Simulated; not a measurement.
# MoW3: one candidate of a structure search, part 2 of 2

The task: take a trial cell of MoW3 to zero force and stress.

DFT PBE, scalar-relativistic, plane waves, PAW. The steps go on from the part before.

## 4. Spin check on a coarse mesh

File input.yaml:

```yaml
crystal:
  lattice:
    - [4.7364021829, 0.0, 0.0]
    - [0.0, 4.7364021829, 0.0]
    - [0.0, 0.0, 4.7364021829]
  atoms:
    - { symbol: Mo, position: [0.0, 0.0, 0.0], spin: 1.0 }
    - { symbol: W, position: [0.5, 0.0, 0.0] }
    - { symbol: W, position: [0.0, 0.5, 0.0] }
    - { symbol: W, position: [0.0, 0.0, 0.5] }
basis:
  ecutwfc: 420
kpoints:
  mp_grid: { grid: [4, 4, 4] }
hamiltonian:
  xc: pbe
scf:
  occupations: { method: gaussian, width: 0.1 }
  lower_state_search: "off"
output:
  forces: true
  stress: true
  eigenvalues: true
  populations: true
magnetization:
  spin_polarized: true
```

Run with:

```bash
$ dft run input.yaml --threads 1 --pin off --max-ram 2560MiB --backend cpu --events-out ev --progress --plain --runs-dir out
```

The program printed, shortened:

```text
[...]
SCF converged after 18 iterations
Magnetization: -0.0000 μB (28.0000 up, 28.0000 down)
Absolute magnetization: 0.0000 μB (∫|ρ↑−ρ↓|, with the PAW one-centre terms)
Spin contamination: 0.0000 ħ² per cell (⟨S²⟩ above its minimum at these occupations)
Per-site moments (μB) at R_I (Å): [(4.1976720425797667e-7, 0.9768829502231251), (-8.398686158431343e-6, 0.9768829502231251), (-8.398686158188395e-6, 0.9768829502231251), (-8.398686158398505e-6, 0.9768829502231251)]
Free energy (F): -36098.038529 eV
[...]
E sigma→0 (E₀):  -36098.021623 eV
Entropy (-TS):   -0.033811 eV (-8.453 meV/atom)
Fermi energy:    11.405043 eV
[...]
--- Forces (eV/Å), atoms counted from 1 ---
  atom   1  Mo    -0.00000000     0.00000000    -0.00000000
  atom   2  W     -0.00000000    -0.00000000     0.00000000
  atom   3  W      0.00000000     0.00000000    -0.00000000
  atom   4  W      0.00000000    -0.00000000     0.00000000
[...]
--- Stress (GPa, compression-positive) ---
        0.036427      -0.000000       0.000000
        0.000000       0.036427       0.000000
        0.000000       0.000000       0.036427
  P = ⅓ Tr σ = 0.0364 GPa (0.364 kbar)
--- Band table (eV; the first three rows and the last of 20) ---
[...]
--- Löwdin populations: 4 sites ---
  site symbol       q [e]    m [muB]
     0     Mo     14.5148     0.0000
     1      W     13.7194    -0.0000
     2      W     13.7194    -0.0000
     3      W     13.7194    -0.0000
  spilling = 0.005841 (of n_electrons = 56.000000)
```

Run time: 8.9 s. Hardware: 1 thread of Arm Neoverse V1, shared host; peak memory 0.37 GiB.

Site by site:

| atom | Löwdin electrons |
| --- | --- |
| Mo1 | 14.51 |
| W2 | 13.72 |
| W3 | 13.72 |
| W4 | 13.72 |

The Löwdin counts miss 0.33 of the 56 electrons, which the atomic orbitals do not span, so they are no charges.

The same cell is solved with trial moments on Mo. The largest site moment that stays is 0.00 μB and the cell's total 0.00 μB. The workflow keeps spin only above 0.25 μB on a site, so the next run goes without spin.

## 5. Full relaxation

The end of the coarse run is made exact in the group found at a tolerance of 0.06 Å and reduced to its primitive cell.

File input.yaml:

```yaml
crystal:
  lattice:
    - [4.7364021829, 0.0, 0.0]
    - [0.0, 4.7364021829, 0.0]
    - [0.0, 0.0, 4.7364021829]
  atoms:
    - { symbol: Mo, position: [0.0, 0.0, 0.0] }
    - { symbol: W, position: [0.5, 0.0, 0.0] }
    - { symbol: W, position: [0.0, 0.5, 0.0] }
    - { symbol: W, position: [0.0, 0.0, 0.5] }
basis:
  ecutwfc: 420
kpoints:
  mp_grid: { grid: [10, 10, 10] }
hamiltonian:
  xc: pbe
scf:
  occupations: { method: gaussian, width: 0.1 }
output:
  forces: true
  stress: true
  eigenvalues: true
  write_density: true
  write_potential: true
  elf: true
  volumetric_format: npy
relax:
  adjacent_minimum: "off"
  f_tol: 0.01
  max_steps: 80
  cell: { stress_tol: 0.05 }
```

Run with:

```bash
$ dft run input.yaml --threads 1 --pin off --max-ram 2560MiB --backend cpu --events-out ev --progress --plain --runs-dir out
```

The program printed:

```text
Warning: RAYON_NUM_THREADS=1 ignored (pool sized by the plan → 1); use --threads N
[... 9 set-up lines as earlier in the session ...]
Crystal: 4 atoms, lattice volume = 106.254 Å³
Basis set: ecut = 420 eV, 2103 PW (Γ), exchange–correlation on 64×64×64 points (8 copies of the dense FFT grid, shifted against one another)
Bands: 34, of which v1, the nominal top of the filled ones, is band 28 counted from 1 (27 counted from 0)
[... 1 set-up line as earlier in the session ...]
Space group: Pm-3m (ITA 221), of the structure as read, at distance tolerance 4.7e-5 Å
k-points: 56 of 1000
[... 8 set-up lines as earlier in the session ...]
SCF iter   1: F=—  HF=-36098.321500 eV  |F-HF|=—  |Δ(HF+E_count)|=         —  Δρ=9.93e-3  dr2=5.91e-2  ethr=1.77e-3  ⟨swp⟩=4.9  Hψ=7735  notcnv=0
preconditioner: auto → LDOS  [metal: Δε(μ)=0.005 eV  Ē_g=3.621 eV  σ=0.100 eV  W_gap=0.03  n_scr=26 (ndim 8)  ℏωp=17.6 eV  f_vac=0.068  D(μ)=3.54/eV (n_scr^D=26)  β→1.0]
SCF iter   2: F=—  HF=-36098.330253 eV  |F-HF|=—  |Δ(HF+E_count)|=   8.75e-3  Δρ=5.27e-3  dr2=5.97e-2  ethr=1.05e-4  ⟨swp⟩=2.0  Hψ=3229  notcnv=0  defer=3
SCF iter   3: F=—  HF=-36098.323613 eV  |F-HF|=—  |Δ(HF+E_count)|=   6.64e-3  Δρ=2.41e-3  dr2=1.22e-2  ethr=1.05e-4  ⟨swp⟩=2.0  Hψ=2625  notcnv=0  defer=3
SCF iter   4: F=—  HF=-36098.322217 eV  |F-HF|=—  |Δ(HF+E_count)|=   1.40e-3  Δρ=8.10e-4  dr2=1.34e-3  ethr=2.17e-5  ⟨swp⟩=2.0  Hψ=2207  notcnv=0  defer=3
SCF iter   5: F=—  HF=-36098.322052 eV  |F-HF|=—  |Δ(HF+E_count)|=   1.66e-4  Δρ=1.32e-4  dr2=3.69e-5  ethr=2.39e-6  ⟨swp⟩=2.0  Hψ=2267  notcnv=0  defer=3
SCF iter   6: F=—  HF=-36098.322027 eV  |F-HF|=—  |Δ(HF+E_count)|=   2.46e-5  Δρ=1.24e-5  dr2=2.27e-7  ethr=6.58e-8  ⟨swp⟩=2.0  Hψ=2493  notcnv=0
SCF iter   7: F=-36098.322027 eV  HF=-36098.322027 eV  |F-HF|=3.48e-9  |Δ(HF+E_count)|=   2.47e-8  Δρ=1.80e-6  dr2=5.12e-9  ethr=1.79e-10  ⟨swp⟩=12.5  Hψ=13628  notcnv=0
SCF 1 converged in 7 iterations: F = -36098.322027 eV  dr2 = 5.12e-9
relax step   1: F+E_penalty+E_count = -36098.32202728 eV  Δ(F+E_penalty+E_count) = +0.000e0 eV  max|allowed force component| = 6.600e-29 eV/Å  Δτ_max = 0.0000 Å  P = -0.346 GPa  Ω = 106.254 Å³  (7 SCF iters, dr2 threshold 1.00e-7 eV, accepted)
Crystal: 4 atoms, lattice volume = 105.730 Å³
[... 2 set-up lines as earlier in the session ...]
iter 1 solved again at ethr=1.13e-6 eV; its pass at ethr=3.10e-3 eV (dr2=6.33e-4 eV) is discarded
SCF iter   1: F=—  HF=-36098.322470 eV  |F-HF|=—  |Δ(HF+E_count)|=         —  Δρ=4.62e-4  dr2=6.38e-4  ethr=1.13e-6  ⟨swp⟩=2.0  Hψ=9104  notcnv=0
preconditioner: auto → LDOS  [metal: Δε(μ)=0.054 eV  Ē_g=3.622 eV  σ=0.100 eV  W_gap=0.29  n_scr=26 (ndim 8)  ℏωp=17.7 eV  f_vac=0.069  D(μ)=3.36/eV (n_scr^D=26)  β→1.0]
SCF iter   2: F=—  HF=-36098.322554 eV  |F-HF|=—  |Δ(HF+E_count)|=   8.41e-5  Δρ=7.32e-4  dr2=1.26e-3  ethr=1.13e-6  ⟨swp⟩=2.1  Hψ=2704  notcnv=0
SCF iter   3: F=—  HF=-36098.322377 eV  |F-HF|=—  |Δ(HF+E_count)|=   1.77e-4  Δρ=1.51e-4  dr2=4.54e-5  ethr=1.13e-6  ⟨swp⟩=2.0  Hψ=2389  notcnv=0
SCF iter   4: F=—  HF=-36098.322350 eV  |F-HF|=—  |Δ(HF+E_count)|=   2.66e-5  Δρ=1.39e-5  dr2=1.75e-7  ethr=5.33e-10  ⟨swp⟩=10.5  Hψ=15554  notcnv=0
SCF iter   5: F=-36098.322350 eV  HF=-36098.322350 eV  |F-HF|=5.00e-9  |Δ(HF+E_count)|=   4.17e-8  Δρ=2.62e-6  dr2=2.99e-9  ethr=3.12e-10  ⟨swp⟩=7.2  Hψ=12395  notcnv=0
SCF 2 converged in 5 iterations: F = -36098.322350 eV  dr2 = 2.99e-9
relax step   2: F+E_penalty+E_count = -36098.32235019 eV  Δ(F+E_penalty+E_count) = -3.229e-4 eV  max|allowed force component| = 5.243e-30 eV/Å  Δτ_max = 0.0000 Å  P = +0.221 GPa  Ω = 105.730 Å³  energy of the carried Pulay correction = +1.141e-4 eV  (5 SCF iters, dr2 threshold 2.98e-7 eV, accepted)
Crystal: 4 atoms, lattice volume = 105.933 Å³
iter 1 solved again at ethr=1.74e-7 eV; its pass at ethr=3.10e-3 eV (dr2=9.75e-5 eV) is discarded
SCF iter   1: F=—  HF=-36098.322480 eV  |F-HF|=—  |Δ(HF+E_count)|=         —  Δρ=1.81e-4  dr2=9.79e-5  ethr=1.74e-7  ⟨swp⟩=2.0  Hψ=9087  notcnv=0
preconditioner: auto → LDOS  [metal: Δε(μ)=0.054 eV  Ē_g=3.611 eV  σ=0.100 eV  W_gap=0.29  n_scr=26 (ndim 8)  ℏωp=17.7 eV  f_vac=0.070  D(μ)=3.37/eV (n_scr^D=26)  β→1.0]
SCF iter   2: F=—  HF=-36098.322472 eV  |F-HF|=—  |Δ(HF+E_count)|=   7.27e-6  Δρ=2.83e-4  dr2=1.89e-4  ethr=1.74e-7  ⟨swp⟩=2.1  Hψ=2701  notcnv=0
SCF iter   3: F=—  HF=-36098.322445 eV  |F-HF|=—  |Δ(HF+E_count)|=   2.71e-5  Δρ=4.67e-5  dr2=3.64e-6  ethr=1.74e-7  ⟨swp⟩=2.0  Hψ=2564  notcnv=0
SCF iter   4: F=-36098.322445 eV  HF=-36098.322445 eV  |F-HF|=2.44e-8  |Δ(HF+E_count)|=   4.95e-7  Δρ=4.94e-6  dr2=3.99e-8  ethr=2.17e-10  ⟨swp⟩=8.2  Hψ=13579  notcnv=0
SCF 3 converged in 4 iterations: F = -36098.322445 eV  dr2 = 3.99e-8
relax step   3: F+E_penalty+E_count = -36098.32244487 eV  Δ(F+E_penalty+E_count) = -9.468e-5 eV  max|allowed force component| = 1.321e-29 eV/Å  Δτ_max = 0.0000 Å  P = -0.001 GPa  Ω = 105.933 Å³  energy of the carried Pulay correction = +6.974e-5 eV  (4 SCF iters, dr2 threshold 1.22e-7 eV, accepted)
[... 1 set-up line as earlier in the session ...]
iter 1 solved again at ethr=6.79e-8 eV; its pass at ethr=3.10e-3 eV (dr2=3.80e-5 eV) is discarded
SCF iter   1: F=—  HF=-36098.322396 eV  |F-HF|=—  |Δ(HF+E_count)|=         —  Δρ=7.89e-6  dr2=4.60e-8  ethr=6.79e-8  ⟨swp⟩=4.1  Hψ=13168  notcnv=0
preconditioner: auto → LDOS  [metal: Δε(μ)=0.054 eV  Ē_g=3.612 eV  σ=0.100 eV  W_gap=0.29  n_scr=26 (ndim 8)  ℏωp=17.7 eV  f_vac=0.070  D(μ)=3.38/eV (n_scr^D=26)  β→1.0]
SCF iter   2: F=—  HF=-36098.322376 eV  |F-HF|=—  |Δ(HF+E_count)|=   1.97e-5  Δρ=3.84e-6  dr2=3.34e-8  ethr=8.22e-11  ⟨swp⟩=3.0  Hψ=3877  notcnv=0
SCF iter   3: F=—  HF=-36098.322376 eV  |F-HF|=—  |Δ(HF+E_count)|=   4.06e-9  Δρ=1.76e-6  dr2=5.86e-9  ethr=5.97e-11  ⟨swp⟩=2.0  Hψ=2503  notcnv=0
SCF iter   4: F=—  HF=-36098.322376 eV  |F-HF|=—  |Δ(HF+E_count)|=  5.17e-10  Δρ=3.50e-7  dr2=1.26e-10  ethr=1.05e-11  ⟨swp⟩=2.0  Hψ=2327  notcnv=0
SCF iter   5: F=-36098.322376 eV  HF=-36098.322376 eV  |F-HF|=7.28e-12  |Δ(HF+E_count)|=  4.37e-11  Δρ=6.77e-8  dr2=6.46e-12  ethr=1.00e-12  ⟨swp⟩=7.3  Hψ=9233  notcnv=0
SCF 4 converged in 5 iterations: F = -36098.322376 eV  dr2 = 6.46e-12
relax step   4: F+E_penalty+E_count = -36098.32237595 eV  Δ(F+E_penalty+E_count) = +6.891e-5 eV  max|allowed force component| = 1.670e-29 eV/Å  Δτ_max = 0.0000 Å  P = -0.001 GPa  Ω = 105.933 Å³  stress off target by 1.12e-3 GPa  SCF on the basis re-selected at this cell (its energy is not comparable with the rows above)  (5 SCF iters)
basis re-selected at this cell: Δ(F+E_penalty+E_count) = +6.891e-5 eV, ΔP = -0.000 GPa vs the last step (what re-selecting the basis moved, of the pressure what is left beyond the Pulay correction that the steps carried, after the strain that the cell walked since its last selection, with what the two solves' SCF thresholds leave and, on support functions, any second-order correction that the steps lacked; it is no measure of the basis error at this ecutwfc). This SCF's stress stands 1.12e-3 GPa from its target on what of the cell is left free (relax.cell.stress_tol is 5.00e-2 GPa) and its largest allowed force component is 1.67e-29 eV/Å (relax.f_tol is 1.00e-2 eV/Å): within both
SCF converged after 5 iterations
Free energy (F): -36098.322376 eV
Harris-Foulkes:  -36098.322376 eV  (|F-HF|=7.28e-12)
Internal energy: -36098.305471 eV  (E = F + TS)
E sigma→0 (E₀):  -36098.313924 eV
Entropy (-TS):   -0.016905 eV (-4.226 meV/atom)
Fermi energy:    11.440536 eV
--- Per-component energies (eV) ---
  E_band       = -892.194453
  E_kinetic    = 1781.532078
  E_local      = -5769.598605  (includes V_loc(G=0)·N_el)
  E_nonlocal   = 158.010650
  E_hartree    = 2196.160877
  E_xc         = -973.143799
  E_vxc        = -930.718425  (∫ρ·V_xc dr)
  E_paw        = -28892.421637  (= ΣΔE_a)
  E_vpaw       = -523.741850  (= ΣTr[D̂ρ^β])
  E_aug_tail   = -0.000134  (compensation charges beyond the density's cutoff)
  E_ewald      = -4598.844901
  E_smearing   = -0.016905  (= −TS)
  E_closure    = 0.000000  (closes the sum)
  Σ components = -36098.322376   (vs F -36098.322376, Δ=0.00e0)
--- Forces (eV/Å), atoms counted from 1 ---
  atom   1  Mo     0.00000000    -0.00000000     0.00000000
  atom   2  W     -0.00000000     0.00000000    -0.00000000
  atom   3  W     -0.00000000     0.00000000     0.00000000
  atom   4  W      0.00000000     0.00000000    -0.00000000
  max |Σ_I F_I| component: 3.31e-29 eV/Å
--- Stress (GPa, compression-positive) ---
       -0.001117       0.000000       0.000000
        0.000000      -0.001117      -0.000000
        0.000000      -0.000000      -0.001117
  P = ⅓ Tr σ = -0.0011 GPa (-0.011 kbar)
--- Band table (eV; the first three rows and the last of 56) ---
  k-point 0: bands = ["-62.9427", "-62.9260", "-62.9260", "-49.0654", "-27.7299", "-27.7299", "-27.7299", "-27.1035", "-27.1035", "-27.1035", "-27.0988", "-27.0988", "-27.0988", "-22.8338", "-22.8338", "-22.8338", "5.1600", "6.3972", "6.3972", "6.3972", "6.5183", "6.5183", "8.9381", "9.5496", "9.5496", "11.9743", "11.9743", "11.9743", "13.5567", "13.5567", "13.5567", "13.5777", "13.5777", "13.5777"]
  k-point 1: bands = ["-62.9423", "-62.9263", "-62.9260", "-49.0663", "-27.7284", "-27.7284", "-27.6928", "-27.1041", "-27.1041", "-27.1035", "-27.0999", "-27.0994", "-27.0994", "-22.8892", "-22.8348", "-22.8348", "5.2465", "6.4059", "6.4743", "6.4743", "6.5270", "6.6521", "8.9870", "9.5410", "9.6147", "11.9320", "11.9320", "11.9403", "12.8460", "12.8460", "13.1077", "13.5295", "13.5779", "14.2517"]
  k-point 2: bands = ["-62.9412", "-62.9272", "-62.9260", "-49.0688", "-27.7243", "-27.7243", "-27.5909", "-27.1066", "-27.1066", "-27.1038", "-27.1036", "-27.1004", "-27.1004", "-23.0376", "-22.8373", "-22.8373", "5.4599", "6.4289", "6.5494", "6.6950", "6.6950", "7.0462", "9.1528", "9.5064", "9.8065", "11.7349", "11.7349", "11.8521", "12.2043", "12.2043", "12.3310", "13.2289", "13.5784", "14.8622"]
  k-point 55: bands = ["-62.9306", "-62.9306", "-62.9306", "-49.0950", "-27.2982", "-27.2452", "-27.2452", "-27.1785", "-27.1785", "-27.1785", "-27.0530", "-27.0530", "-27.0530", "-23.4851", "-23.4851", "-23.4851", "8.2117", "8.2117", "8.2117", "9.4042", "9.4460", "9.4460", "9.4460", "10.4174", "10.4174", "10.4174", "11.1948", "11.1948", "11.5862", "11.7659", "11.7659", "11.7659", "12.5714", "12.5714"]
--- Relaxed structure (3 steps of the walk, 3 accepted, 1 SCFs on fresh bases) ---
  F+E_penalty+E_count = -36098.32237595 eV   max|allowed force component| = 1.670e-29 eV/Å   (the final SCF, on the basis selected at the relaxed cell)
  cell:  # Å, volume = 105.9334 Å³
    - [4.7316328052220555, -2.246918268451775e-34, -1.283953296258157e-34]
    - [-2.246918268451775e-34, 4.7316328052220555, 0.0]
    - [0.0, 0.0, 4.7316328052220555]
  atoms:
    - { symbol: Mo, position: [5.802848699652036e-35, -1.18598367584139e-35, -2.964959189613876e-36] }
    - { symbol: W, position: [0.49999999999999994, 2.0331148728766114e-35, 5.50635278068595e-36] }
    - { symbol: W, position: [-5.209856861730956e-35, 0.49999999999999994, -2.9649591895953848e-36] }
    - { symbol: W, position: [5.506352780649738e-36, -5.0827871822751226e-36, 0.49999999999999994] }
```

Run time: 48 s. Hardware: 1 thread of Arm Neoverse V1, shared host; peak memory 0.46 GiB.

Step by step:

```csv
step,E - E(step 1) (eV/cell),largest force component (eV/Å),pressure (GPa),volume (Å³)
1,0.0000,0.0000,-0.35,106.25
2,-0.0003,0.0000,0.22,105.73
3,-0.0004,0.0000,0.00,105.93
4,-0.0003,0.0000,0.00,105.93
```

Step 1 is the start. Step 4 repeats the geometry before it on a plane-wave basis chosen anew for that cell, so its energy need not be comparable with the rows above.

|  | before | after | change |
| --- | --- | --- | --- |
| a (Å) | 4.736 | 4.732 | -0.1 % |
| b (Å) | 4.736 | 4.732 | -0.1 % |
| c (Å) | 4.736 | 4.732 | -0.1 % |
| volume (Å³/atom) | 26.56 | 26.48 | -0.3 % |
| shortest distance (Å) | 2.368 | 2.366 | -0.1 % |
| space group (0.01 Å) | Pm-3m | Pm-3m | same |

The run keeps the 48 symmetry operations of the start, so it could not have lowered the symmetry.

Density in a lattice plane of the grid's cell (edges 4.73 and 4.73 Å, at 0.000 of the third edge), which holds Mo and W.

Ten even steps from '0' (0.06 e/Å³) to '9' (6.64 e/Å³):
```
998521012577777521012589
875310001356765310001357
432100000123432100000123
111000000001110000000011
100000000000000000000000
111000000000000000000011
432100000000000000000123
765310000000000000001356
777520000000000000002577
568520000000000000002586
777520000000000000002577
765310000000000000001356
432100000000000000000123
111000000000000000000011
100000000000000000000000
111000000001110000000011
432100000123432100000123
875310001356765310001357
998521012577777521012589
999631112586568521113699
```
Columns run along the first of these edges and rows up along the second, over one cell in 24 and 20 even steps from the bottom left corner. Atoms in the plane (fractional): Mo at (0.00, 1.00), W at (0.50, 0.00), W at (0.00, 0.50).

ELF in the same plane.

Ten even steps from ' ' (0.00) to '@' (0.76):
```
**##@@@@##======**@@%%==::==%%@@**======##@@@@##
@@@@%%##==--==--==##@@%%%%%%@@##==--==--==##%%@@
%%%%**==----====--++##%%@@%%##++--====----==**%%
++++==----++++++----==++++++==----++++++----==++
========++******++==----------==++******++======
++====--==++**##**++==------==++**##**++==--====
%%##**++----==******++======++******==----++**##
%%%%%%##++----==++++==========++++==----++##%%%%
::==%%@@##==----======------======----==##@@%%==
  ..##@@%%==----======------======----==%%@@##..
::==%%@@##==----======------======----==##@@%%==
%%%%%%##++----==++++==========++++==----++##%%%%
%%##**++----==******++======++******==----++**##
++====--==++**##**++==------==++**##**++==--====
========++******++==----------==++******++======
++++==----++++++----==++++++==----++++++----==++
%%%%**==----====--++##%%@@%%##++--====----==**%%
@@@@%%##==--==--==##@@%%%%%%@@##==--==--==##%%@@
**##@@@@##======**@@%%==::==%%@@**======##@@@@##
--++@@@@%%++====##@@##..  ..##@@##====++%%@@@@++
```
Columns run along the first of these edges and rows up along the second, over one cell in 24 and 20 even steps from the bottom left corner. Atoms in the plane (fractional): Mo at (0.00, 1.00), W at (0.50, 0.00), W at (0.00, 0.50).

Both are smooth fields of the valence electrons: close to the nuclei they are not physical.

Maxima of ELF outside the ion cores: 0.55 between the atoms, 1.7 Å from W.

## 6. Outcome

What follows sums up all 2 parts. Changes of volume or cell count from the first structure of part 1.

| quantity | value |
| --- | --- |
| symmetry at the end (tolerance 0.05 Å) | space group Pm-3m (No. 221) |
| conventional cell | a = 4.732 Å, b = 4.732 Å, c = 4.732 Å, α = 90.00°, β = 90.00°, γ = 90.00° |
| volume | 26.48 Å³/atom |
| energy over the elements | +3.05 eV/atom |
| gap on the mesh | none (metal) |

The space group Pm-3m (No. 221) is kept, and the volume per atom grows by 24.7 % from the first guess. With a positive formation energy it can't be a ground state. No finished test with a distortion of lower symmetry is shown, so the end may be a saddle point. The runs treat W without spin-orbit coupling. Other magnetic orders were not searched.
